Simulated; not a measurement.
# CdSb2C (II-IV-V2 ordering on zincblende lattice): maximally localised Wannier functions, part 2 of 4

Aim: build maximally localised Wannier functions for CdSb2C (II-IV-V2 ordering on zincblende lattice) from several sets of trial orbitals, and check spreads and centres, and how well the models interpolate the bands. Plan: PBE, anion s p, 4×4×4; PBE, anion s p, 4×4×2; PBE, anion s p, 6×6×4; PBE, anion p, 4×4×4; PBE, all s p, disentangled, 4×4×4; PBE, metal d and anion p, 4×4×4; PBE, metal d, 4×4×4; r2SCAN, anion s p, 4×4×4; r2SCAN, metal d and anion p, 4×4×4; r2SCAN, all s p, disentangled, 4×4×4 (level, trial orbitals, Wannier mesh).

Plane waves, PAW; no spin-orbit coupling unless a run is so named.

### 5 PBE, anion p, 4×4×4

input.yaml

```yaml
crystal:
  lattice:
    - [3.8334338938, 0.0, 0.0]
    - [0.0, 3.8334338938, 0.0]
    - [0.0, 0.0, 6.6035399915]
  atoms:
    - { symbol: Cd, position: [0.0, 0.0, 0.0] }
    - { symbol: Sb, position: [0.0, 0.5, 0.311403771] }
    - { symbol: C, position: [0.5, 0.5, 0.5] }
    - { symbol: Sb, position: [0.5, 0.0, 0.688596229] }
kpoints:
  mp_grid: { grid: [6, 6, 4] }
  band_path:
    path:
      - [[0.0, 0.0, 0.0], [3.170652679688e-51, 0.5, -7.242302967183e-67], [0.5, 0.5, 2.891754729421e-33], [0.0, 0.0, 0.0], [4.51726102881e-50, 2.207480227262e-83, 0.5], [4.51726102881e-50, 0.5, 0.5], [0.5, 0.5, 0.5], [4.51726102881e-50, 2.207480227262e-83, 0.5]]
      - [[3.170652679688e-51, 0.5, -7.242302967183e-67], [4.51726102881e-50, 0.5, 0.5]]
      - [[0.5, 0.5, 2.891754729421e-33], [0.5, 0.5, 0.5]]
    npoints: 10
hamiltonian:
  xc: pbe
scf:
  occupations: { method: fermi_dirac, width: 0.02 }
  n_extra_bands: 6
output:
  forces: false
  stress: false
  eigenvalues: true
  wannier:
    kmesh: [4, 4, 4]
    projections: [{ species: C, l: p, shell: 2 }, { species: Sb, l: p, shell: 5 }]
    minimise: true
    write_hr: true
    conv_tol: 1.0e-08
    max_iter: 3000
```

Launch:

```
$ dft run input.yaml --threads 4 --pin off --max-ram 3686MiB --backend cpu --events-out ev --progress --plain --runs-dir out
```

The log of the run:

```text
Warning: RAYON_NUM_THREADS=4 ignored (pool sized by the plan → 4); use --threads N
scf.n_extra_bands = 6 over 27 filled bands (N_el = 54.0): the run solves 33 bands
[... 10 set-up lines as earlier in the session ...]
Crystal: 4 atoms, lattice volume = 97.040 Å³
Basis set: ecut = 420 eV, 1871 PW (Γ)
Bands: 33, of which v1, the nominal top of the filled ones, is band 27 counted from 1 (26 counted from 0)
[... 2 set-up lines as earlier in the session ...]
k-points: 30 of 144 (time reversal used)
[... 10 set-up lines as earlier in the session ...]
SCF iter   1: F=—  HF=-21471.111754 eV  |F-HF|=—  |Δ(HF+E_count)|=         —  Δρ=4.31e-3  dr2=3.94e-2  ethr=1.77e-3  ⟨swp⟩=6.6  Hψ=4262  notcnv=0
preconditioner: auto → LDOS  [insulator: Δε(μ)=0.060 eV  Ē_g=9.996 eV  σ=0.020 eV  W_gap=0.62  n_scr=20 (ndim 8)  ℏωp=19.2 eV  f_vac=0.032  D(μ)=1.97/eV (n_scr^D=16)  ε∞_Penn≈4.7  β→1.0]
SCF iter   2: F=—  HF=-21471.106808 eV  |F-HF|=—  |Δ(HF+E_count)|=   4.95e-3  Δρ=1.10e-3  dr2=1.52e-3  ethr=7.29e-5  ⟨swp⟩=2.6  Hψ=1578  notcnv=0  defer=33
SCF iter   3: F=—  HF=-21471.106749 eV  |F-HF|=—  |Δ(HF+E_count)|=   5.87e-5  Δρ=8.75e-4  dr2=9.59e-4  ethr=2.82e-6  ⟨swp⟩=2.0  Hψ=1884  notcnv=0  defer=33
SCF iter   4: F=—  HF=-21471.106533 eV  |F-HF|=—  |Δ(HF+E_count)|=   2.16e-4  Δρ=2.17e-4  dr2=6.11e-5  ethr=1.78e-6  ⟨swp⟩=2.0  Hψ=1647  notcnv=0  defer=33
SCF iter   5: F=—  HF=-21471.106519 eV  |F-HF|=—  |Δ(HF+E_count)|=   1.41e-5  Δρ=3.42e-5  dr2=2.94e-6  ethr=1.13e-7  ⟨swp⟩=2.1  Hψ=1388  notcnv=0  defer=33
SCF iter   6: F=—  HF=-21471.106519 eV  |F-HF|=—  |Δ(HF+E_count)|=   2.30e-7  Δρ=2.54e-5  dr2=5.04e-7  ethr=5.45e-9  ⟨swp⟩=2.9  Hψ=1723  notcnv=0  defer=33
SCF iter   7: F=-21471.106519 eV  HF=-21471.106519 eV  |F-HF|=1.16e-10  |Δ(HF+E_count)|=   1.28e-7  Δρ=4.76e-6  dr2=2.32e-8  ethr=1.85e-10  ⟨swp⟩=7.7  Hψ=3097  notcnv=0
SCF 1 converged in 7 iterations: F = -21471.106519 eV  dr2 = 2.32e-8
NSCF: frozen V_eff on 93 k-points
NSCF: frozen V_eff on 21 k-points
WARN: eigensolver did not converge (k=9): 1 band(s) unlocked after 20 sweeps at ethr=2.07e-12 eV (storage-precision floor; scheduled 1.00e-12 eV) (lowest unlocked band 32, counted from 0; max residual 3.18e-6 eV among the unlocked bands, 3.18e-6 eV over every band; other slots of this pass that fall short are told together in one closing line; warning suppressed until the next SCF loop or pass starts)
the Wannier pass solved 21 of the 64 points of its mesh, and has the states at the others by symmetry: states obtained by the crystal's operations at points that were solved too leave a residual of 4.09e-13 eV (read by the count's bands and the next), within 8.33e-6 eV
NSCF: frozen V_eff on 21 k-points
the Wannier pass solved 21 of the 64 points of its mesh, and has the states at the others by symmetry: states obtained by the crystal's operations at points that were solved too leave a residual of 3.01e-13 eV (read by the count's bands and the next), within 8.33e-6 eV
SCF converged after 7 iterations
Free energy (F): -21471.106519 eV
Harris-Foulkes:  -21471.106519 eV  (|F-HF|=1.16e-10)
Internal energy: -21471.102855 eV  (E = F + TS)
E sigma→0 (E₀):  -21471.104687 eV
Entropy (-TS):   -0.003664 eV (-0.916 meV/atom)
Fermi energy:    10.171760 eV
--- Per-component energies (eV) ---
  E_band       = -819.675439
  E_kinetic    = 1001.834701
  E_local      = -7109.159892  (includes V_loc(G=0)·N_el)
  E_nonlocal   = 785.814362
  E_hartree    = 3254.745162
  E_xc         = -500.374977
  E_vxc        = -472.032107  (∫ρ·V_xc dr)
  E_paw        = -13332.795313  (= ΣΔE_a)
  E_vpaw       = -1535.620130  (= ΣTr[D̂ρ^β])
  E_aug_tail   = 0.000015  (compensation charges beyond the density's cutoff)
  E_ewald      = -5571.166912
  E_smearing   = -0.003664  (= −TS)
  E_closure    = -0.000000  (closes the sum)
  Σ components = -21471.106519   (vs F -21471.106519, Δ=0.00e0)
--- Band table (eV; the first three rows and the last of 30) ---
  k-point 0: bands = ["-93.0917", "-54.1541", "-54.1541", "-54.1251", "-19.4040", "-19.3994", "-19.3892", "-19.3892", "-19.3496", "-19.3396", "-19.3257", "-19.3257", "-19.3209", "-19.3209", "-3.7653", "-0.1296", "0.9295", "0.9304", "0.9304", "1.1119", "1.1222", "2.1375", "6.1344", "6.1344", "7.9599", "8.7786", "10.5565", "11.3482", "11.3482", "12.5972", "13.1236", "13.1236", "14.6644"]
  k-point 1: bands = ["-93.0917", "-54.1541", "-54.1541", "-54.1251", "-19.4037", "-19.3996", "-19.3893", "-19.3893", "-19.3496", "-19.3397", "-19.3257", "-19.3257", "-19.3212", "-19.3206", "-3.7277", "-0.3344", "0.7815", "0.9269", "0.9269", "1.0012", "1.1119", "2.9610", "6.1835", "6.1835", "6.9130", "9.2990", "10.3992", "10.9090", "10.9090", "13.2151", "13.7904", "13.7904", "14.8576"]
  k-point 2: bands = ["-93.0917", "-54.1541", "-54.1541", "-54.1251", "-19.4035", "-19.3998", "-19.3893", "-19.3893", "-19.3495", "-19.3397", "-19.3256", "-19.3256", "-19.3213", "-19.3205", "-3.6878", "-0.5355", "0.6879", "0.9234", "0.9234", "0.9918", "1.1119", "3.8483", "5.9254", "6.2350", "6.2350", "9.5571", "10.2517", "10.5946", "10.5946", "14.3310", "14.4077", "14.4077", "14.6069"]
  k-point 29: bands = ["-93.0917", "-54.1550", "-54.1550", "-54.1250", "-19.4159", "-19.3756", "-19.3756", "-19.3747", "-19.3545", "-19.3545", "-19.3423", "-19.3205", "-19.3042", "-19.3042", "-1.1810", "-0.0669", "-0.0669", "0.8946", "0.9768", "1.1604", "1.5697", "1.5697", "5.3430", "6.0762", "6.3229", "6.4580", "6.4580", "12.0294", "12.7565", "12.7565", "13.0398", "13.7229", "14.4965"]
Wannier search: line search 1 of at most 3000: gauge-dependent spread (as the search counts it) 2.9485516 Å², largest recent change 7.4e-1 Å² and fall left 2.3e-3 Å² against conv_tol 1.0e-8 Å², 0 stops escaped
```

Wall time 9.6 s (4 threads of Arm Neoverse V1, shared host); peak memory 0.45 GiB.

The eigensolver's warning concerns residuals under 0.0001 eV, too small to move the results.

wannier.win, as written (k points left out):

```
! dft wannier90 interface
! projections by site (counted from 0) and shell: 2 2P, 1 5P, 3 5P
! states of the run's bands (counted from 1): combinations of 23-34
! their least projectability: 0.2998
num_bands = 9
num_wann  = 9
num_iter  = 2000
conv_tol = 1e-8
conv_window = 5
guiding_centres = true
write_hr = true

begin unit_cell_cart
Ang
  3.8334338938  0.0  0.0
  0.0  3.8334338938  0.0
  0.0  0.0  6.6035399915
end unit_cell_cart

begin atoms_frac
Cd  0.0  0.0  0.0
Sb  0.0  0.5  0.311403771
C  0.5  0.5  0.5
Sb  0.5  0.0  0.688596229
end atoms_frac

mp_grid = 4 4 4
```

wannier.win names the bands that the functions span: combinations of 23-34 (counted from 1; 27 are filled by count, though the bands overlap). Combinations are drawn from entangled bands, so such a model needn't follow any one band.

The head of wannier.spreads.toml:

```toml
omega_i_ang2 = 30.634076879210376
omega_d_ang2 = 0.27708524935333567
omega_od_ang2 = 2.632839691778298
omega_total_ang2 = 33.54400182034201
least_projectability = 0.2998402918273107
b_vectors_match_mmn = true
n_iter = 35
converged = true
rejected_fitted_steps = 1
```

The functions (centres in Å, on-site energies from the highest level of the last filled band):

```csv
n,x,y,z,spread (Å²),on-site (eV),nearest atoms,distance (Å)
1,1.917,1.917,3.302,2.977,-1.622,C3,0.00
2,1.917,1.917,3.105,3.368,-1.566,C3,0.20
3,1.917,1.917,3.499,3.368,-1.566,C3,0.20
4,-0.276,1.917,1.650,4.251,-0.505,Sb2,0.49
5,0.276,1.917,1.650,4.251,-0.505,Sb2,0.49
6,0.000,1.917,1.804,3.412,-2.181,Sb2,0.25
7,1.917,-0.276,4.953,4.251,-0.505,Sb4,0.49
8,1.917,0.000,4.800,3.412,-2.181,Sb4,0.25
9,1.917,0.276,4.953,4.251,-0.505,Sb4,0.49
```

The largest hoppings ⟨m, 0|H|n, R⟩, one of each Hermitian pair (signs follow the phases of the functions):

```csv
m,n,R,distance (Å),t (eV)
2,4,0 0 0,2.63,2.164
3,7,0 0 0,2.63,-2.164
3,9,0 1 0,2.63,2.164
2,5,1 0 0,2.63,2.164
1,5,1 0 0,2.74,-1.314
1,9,0 1 0,2.74,1.314
1,7,0 0 0,2.74,1.314
1,4,0 0 0,2.74,1.314
6,6,0 1 0,3.83,1.196
8,8,1 0 0,3.83,1.196
4,5,0 0 0,0.55,0.952
7,9,0 0 0,0.55,-0.952
9,7,0 1 0,3.28,-0.640
5,4,1 0 0,3.28,0.640
```

Interpolated bands at the corners of the path, eV from the highest level of the last filled band (the lowest 1 left out):

```csv
point,e2,e3,e4,e5,e6,e7,e8,e9
Γ,-4.58,-2.63,-1.93,-0.15,0.64,0.64,2.41,2.41
X,-4.66,-4.43,-3.98,-0.51,0.22,1.59,2.11,3.55
M,-5.26,-3.90,-3.90,-2.90,0.24,4.26,4.72,4.72
Γ,-4.58,-2.63,-1.93,-0.15,0.64,0.64,2.41,2.41
Z,-4.48,-4.48,-1.16,-0.46,-0.12,-0.12,3.70,3.70
R,-3.98,-3.14,-2.59,-1.45,0.31,1.48,2.79,3.47
A,-4.64,-4.30,-4.24,-4.24,1.32,2.33,2.72,2.72
Z,-4.48,-4.48,-1.16,-0.46,-0.12,-0.12,3.70,3.70
X,-4.66,-4.43,-3.98,-0.51,0.22,1.59,2.11,3.55
R,-3.98,-3.14,-2.59,-1.45,0.31,1.48,2.79,3.47
M,-5.26,-3.90,-3.90,-2.90,0.24,4.26,4.72,4.72
A,-4.64,-4.30,-4.24,-4.24,1.32,2.33,2.72,2.72
```

Along the path each interpolated band stays within 0.25, 0.21, 0.18, 0.22, 0.28, 0.37, 0.90, 0.92, 0.61 eV of the nearest computed level, from the lowest band up.

The least projectability is 0.30: some state is hardly reached by the trial orbitals.

### 6 PBE, all s p, disentangled, 4×4×4

Changes to input.yaml since step 5:

```diff
@@ -22,3 +22,3 @@
   occupations: { method: fermi_dirac, width: 0.02 }
-  n_extra_bands: 6
+  n_extra_bands: 16
 output:
@@ -29,3 +29,9 @@
     kmesh: [4, 4, 4]
-    projections: [{ species: C, l: p, shell: 2 }, { species: Sb, l: p, shell: 5 }]
+    projections:
+      - { species: C, l: s, shell: 2 }
+      - { species: C, l: p, shell: 2 }
+      - { species: Sb, l: s, shell: 5 }
+      - { species: Sb, l: p, shell: 5 }
+      - { species: Cd, l: s, shell: 5 }
+      - { species: Cd, l: p, shell: 5 }
     minimise: true
@@ -34 +40,2 @@
     max_iter: 3000
+    disentanglement: { window: [-15.44, 26.56], frozen_window: [2.56, 12.06] }
```

Launch:

```
$ dft run input.yaml --threads 4 --pin off --max-ram 3686MiB --backend cpu --events-out ev --progress --plain --runs-dir out
```

The log of the run:

```text
Warning: RAYON_NUM_THREADS=4 ignored (pool sized by the plan → 4); use --threads N
Cd: the file doesn't list 5p, so it is added from the neutral free atom; the dataset's partial waves leave at most 1.3e-2 of an orbital's norm unspanned inside its sphere
scf.n_extra_bands = 16 over 27 filled bands (N_el = 54.0): the run solves 43 bands
[... 10 set-up lines as earlier in the session ...]
Crystal: 4 atoms, lattice volume = 97.040 Å³
Basis set: ecut = 420 eV, 1871 PW (Γ)
Bands: 43, of which v1, the nominal top of the filled ones, is band 27 counted from 1 (26 counted from 0)
[... 2 set-up lines as earlier in the session ...]
k-points: 30 of 144 (time reversal used)
[... 10 set-up lines as earlier in the session ...]
SCF iter   1: F=—  HF=-21471.111388 eV  |F-HF|=—  |Δ(HF+E_count)|=         —  Δρ=4.36e-3  dr2=3.90e-2  ethr=1.77e-3  ⟨swp⟩=6.8  Hψ=6094  notcnv=0  defer=153
preconditioner: auto → LDOS  [insulator: Δε(μ)=0.060 eV  Ē_g=14.181 eV  σ=0.020 eV  W_gap=0.62  n_scr=20 (ndim 8)  ℏωp=19.2 eV  f_vac=0.032  D(μ)=1.97/eV (n_scr^D=16)  ε∞_Penn≈2.8  β→1.0]
SCF iter   2: F=—  HF=-21471.106778 eV  |F-HF|=—  |Δ(HF+E_count)|=   4.61e-3  Δρ=1.08e-3  dr2=1.35e-3  ethr=7.23e-5  ⟨swp⟩=2.0  Hψ=1884  notcnv=0  defer=287
SCF iter   3: F=—  HF=-21471.106747 eV  |F-HF|=—  |Δ(HF+E_count)|=   3.11e-5  Δρ=8.62e-4  dr2=9.15e-4  ethr=2.50e-6  ⟨swp⟩=2.0  Hψ=1986  notcnv=0  defer=287
SCF iter   4: F=—  HF=-21471.106533 eV  |F-HF|=—  |Δ(HF+E_count)|=   2.14e-4  Δρ=2.11e-4  dr2=5.23e-5  ethr=1.70e-6  ⟨swp⟩=2.0  Hψ=1692  notcnv=0  defer=287
SCF iter   5: F=—  HF=-21471.106519 eV  |F-HF|=—  |Δ(HF+E_count)|=   1.41e-5  Δρ=3.60e-5  dr2=2.85e-6  ethr=9.68e-8  ⟨swp⟩=2.5  Hψ=1681  notcnv=0  defer=287
SCF iter   6: F=—  HF=-21471.106519 eV  |F-HF|=—  |Δ(HF+E_count)|=   2.76e-7  Δρ=2.55e-5  dr2=5.16e-7  ethr=5.28e-9  ⟨swp⟩=2.0  Hψ=1504  notcnv=0  defer=287
SCF iter   7: F=-21471.106519 eV  HF=-21471.106519 eV  |F-HF|=7.97e-9  |Δ(HF+E_count)|=   1.26e-7  Δρ=5.27e-6  dr2=3.13e-8  ethr=1.85e-10  ⟨swp⟩=12.8  Hψ=6567  notcnv=0
SCF 1 converged in 7 iterations: F = -21471.106519 eV  dr2 = 3.13e-8
NSCF: frozen V_eff on 93 k-points
NSCF: frozen V_eff on 21 k-points
the Wannier pass solved 21 of the 64 points of its mesh, and has the states at the others by symmetry: states obtained by the crystal's operations at points that were solved too leave a residual of 1.02e-10 eV (read by the count's bands and the next), within 8.33e-6 eV
NSCF: frozen V_eff on 21 k-points
the Wannier pass solved 21 of the 64 points of its mesh, and has the states at the others by symmetry: states obtained by the crystal's operations at points that were solved too leave a residual of 1.02e-10 eV (read by the count's bands and the next), within 8.33e-6 eV
SCF converged after 7 iterations
Free energy (F): -21471.106519 eV
Harris-Foulkes:  -21471.106519 eV  (|F-HF|=7.97e-9)
Internal energy: -21471.102855 eV  (E = F + TS)
E sigma→0 (E₀):  -21471.104687 eV
Entropy (-TS):   -0.003664 eV (-0.916 meV/atom)
Fermi energy:    10.171755 eV
--- Per-component energies (eV) ---
  E_band       = -819.675959
  E_kinetic    = 1001.834685
  E_local      = -7109.160357  (includes V_loc(G=0)·N_el)
  E_nonlocal   = 785.814526
  E_hartree    = 3254.745565
  E_xc         = -500.374962
  E_vxc        = -472.032084  (∫ρ·V_xc dr)
  E_paw        = -13332.795415  (= ΣΔE_a)
  E_vpaw       = -1535.620194  (= ΣTr[D̂ρ^β])
  E_aug_tail   = 0.000015  (compensation charges beyond the density's cutoff)
  E_ewald      = -5571.166912
  E_smearing   = -0.003664  (= −TS)
  E_closure    = -0.000000  (closes the sum)
  Σ components = -21471.106519   (vs F -21471.106519, Δ=0.00e0)
--- Band table (eV; the first three rows and the last of 30) ---
  k-point 0: bands = ["-93.0917", "-54.1541", "-54.1541", "-54.1251", "-19.4040", "-19.3994", "-19.3892", "-19.3892", "-19.3496", "-19.3396", "-19.3257", "-19.3257", "-19.3209", "-19.3209", "-3.7653", "-0.1296", "0.9295", "0.9304", "0.9304", "1.1119", "1.1222", "2.1375", "6.1344", "6.1344", "7.9599", "8.7786", "10.5565", "11.3482", "11.3482", "12.5972", "13.1236", "13.1236", "14.6644", "16.5378", "17.6753", "17.9747", "17.9747", "18.1468", "19.5165", "21.5003", "21.5550", "22.5746", "22.5746"]
  k-point 1: bands = ["-93.0917", "-54.1541", "-54.1541", "-54.1251", "-19.4038", "-19.3996", "-19.3893", "-19.3893", "-19.3496", "-19.3397", "-19.3257", "-19.3257", "-19.3212", "-19.3207", "-3.7277", "-0.3344", "0.7815", "0.9269", "0.9269", "1.0012", "1.1119", "2.9610", "6.1835", "6.1835", "6.9130", "9.2990", "10.3992", "10.9090", "10.9090", "13.2151", "13.7904", "13.7904", "14.8576", "16.0214", "16.9555", "17.7411", "17.7411", "18.3802", "20.6272", "21.4632", "21.5575", "21.9535", "21.9535"]
  k-point 2: bands = ["-93.0917", "-54.1541", "-54.1541", "-54.1251", "-19.4035", "-19.3998", "-19.3893", "-19.3893", "-19.3495", "-19.3398", "-19.3256", "-19.3256", "-19.3213", "-19.3206", "-3.6878", "-0.5355", "0.6879", "0.9234", "0.9234", "0.9918", "1.1119", "3.8483", "5.9254", "6.2350", "6.2350", "9.5571", "10.2517", "10.5946", "10.5946", "14.3310", "14.4077", "14.4077", "14.6069", "15.2001", "17.4074", "17.4074", "17.4361", "17.7600", "20.7844", "21.5601", "21.6841", "21.6841", "22.2170"]
  k-point 29: bands = ["-93.0917", "-54.1550", "-54.1550", "-54.1250", "-19.4160", "-19.3756", "-19.3756", "-19.3747", "-19.3545", "-19.3545", "-19.3423", "-19.3205", "-19.3042", "-19.3042", "-1.1810", "-0.0669", "-0.0669", "0.8946", "0.9768", "1.1604", "1.5697", "1.5697", "5.3430", "6.0762", "6.3229", "6.4580", "6.4580", "12.0294", "12.7566", "12.7566", "13.0398", "13.7229", "14.4965", "14.4965", "14.5258", "17.4329", "17.4329", "19.5131", "22.5090", "24.7400", "24.9974", "25.2126", "25.6592"]
Wannier search: line search 1 of at most 3000: gauge-dependent spread (as the search counts it) 11.2290046 Å², largest recent change 7.4e0 Å² and fall left 1.3e-1 Å² against conv_tol 1.0e-8 Å², 0 stops escaped
```

Wall time 18 s (4 threads of Arm Neoverse V1, shared host); peak memory 0.5 GiB.

The windows are typed on the program's own energy scale, on which the last band filled by count tops at 10.71 eV (the bands overlap, so it is not filled everywhere).

The head of wannier.spreads.toml:

```toml
omega_i_ang2 = 22.825891535966207
omega_d_ang2 = 0.038905771436602975
omega_od_ang2 = 4.472300050506134
omega_total_ang2 = 27.337097357908945
least_projectability = 0.005220227641344243
b_vectors_match_mmn = true
n_iter = 35
converged = true
rejected_fitted_steps = 0
dis_converged = true
dis_n_iter = 1152
dis_n_moved = 0
dis_level_miss = 0.015602383126277184
```

The functions (centres in Å, on-site energies from the highest level of the last filled band):

```csv
n,x,y,z,spread (Å²),on-site (eV),nearest atoms,distance (Å)
1,1.917,1.547,3.037,1.022,-3.867,C3,0.45
2,2.286,1.917,3.566,1.022,-3.867,C3,0.45
3,1.547,1.917,3.566,1.022,-3.867,C3,0.45
4,1.917,2.286,3.037,1.022,-3.867,C3,0.45
5,-0.565,1.917,1.563,1.941,-1.659,Sb2,0.75
6,1.917,0.565,5.041,1.941,-1.659,Sb4,0.75
7,0.000,1.298,2.408,1.940,-2.598,Sb2,0.71
8,0.565,1.917,1.563,1.941,-1.659,Sb2,0.75
9,0.000,2.535,2.408,1.940,-2.598,Sb2,0.71
10,2.535,0.000,4.196,1.940,-2.598,Sb4,0.71
11,1.298,0.000,4.196,1.940,-2.598,Sb4,0.71
12,1.917,-0.565,5.041,1.941,-1.659,Sb4,0.75
13,0.790,0.000,0.175,1.932,-1.484,Cd1,0.81
14,0.000,0.790,-0.175,1.932,-1.484,Cd1,0.81
15,-0.790,0.000,0.175,1.932,-1.484,Cd1,0.81
16,0.000,-0.790,-0.175,1.932,-1.484,Cd1,0.81
```

The largest hoppings ⟨m, 0|H|n, R⟩, one of each Hermitian pair (moduli):

```csv
m,n,R,distance (Å),|t| (eV)
14,16,0 0 0,1.58,4.200
13,15,0 0 0,1.58,4.200
6,12,0 0 0,1.13,2.549
5,8,0 0 0,1.13,2.549
1,2,0 0 0,0.74,2.208
1,3,0 0 0,0.74,2.208
2,4,0 0 0,0.74,2.208
3,4,0 0 0,0.74,2.208
2,3,0 0 0,0.74,2.168
1,4,0 0 0,0.74,2.168
7,8,0 0 0,1.19,2.168
10,12,0 0 0,1.19,2.168
6,10,0 0 0,1.19,2.168
5,7,0 0 0,1.19,2.168
```

Interpolated bands at the corners of the path, eV from the highest level of the last filled band (the lowest 8 left out):

```csv
point,e9,e10,e11,e12,e13,e14,e15,e16
Γ,-0.16,0.64,0.64,2.23,2.42,2.42,7.73,7.73
X,-0.52,0.22,1.57,1.76,3.64,4.90,5.61,6.44
M,-2.90,-0.13,0.24,0.55,0.55,4.62,6.00,6.00
Γ,-0.16,0.64,0.64,2.23,2.42,2.42,7.73,7.73
Z,-0.46,-0.12,-0.12,3.69,3.69,3.99,6.64,6.64
R,-1.74,0.20,0.31,1.41,3.65,4.03,6.31,6.44
A,-4.25,1.32,2.05,2.05,3.00,3.34,4.86,4.86
Z,-0.46,-0.12,-0.12,3.69,3.69,3.99,6.64,6.64
X,-0.52,0.22,1.57,1.76,3.64,4.90,5.61,6.44
R,-1.74,0.20,0.31,1.41,3.65,4.03,6.31,6.44
M,-2.90,-0.13,0.24,0.55,0.55,4.62,6.00,6.00
A,-4.25,1.32,2.05,2.05,3.00,3.34,4.86,4.86
```

Along the path each interpolated band stays within 0.22, 0.40, 0.18, 0.24, 0.08, 0.07, 0.07, 0.19, 0.14, 0.17, 0.24, 0.28 and so on, 1.10 at most for the rest, eV of the nearest computed level, from the lowest band up; bands outside the frozen window needn't match, and between the mesh's points a coarse mesh lets the others stray too.

Misses of an eV or more mean that the model does not follow those bands.

The least projectability is 0.01: some state is hardly reached by the trial orbitals.

(Part 2 of 4 ends here.)
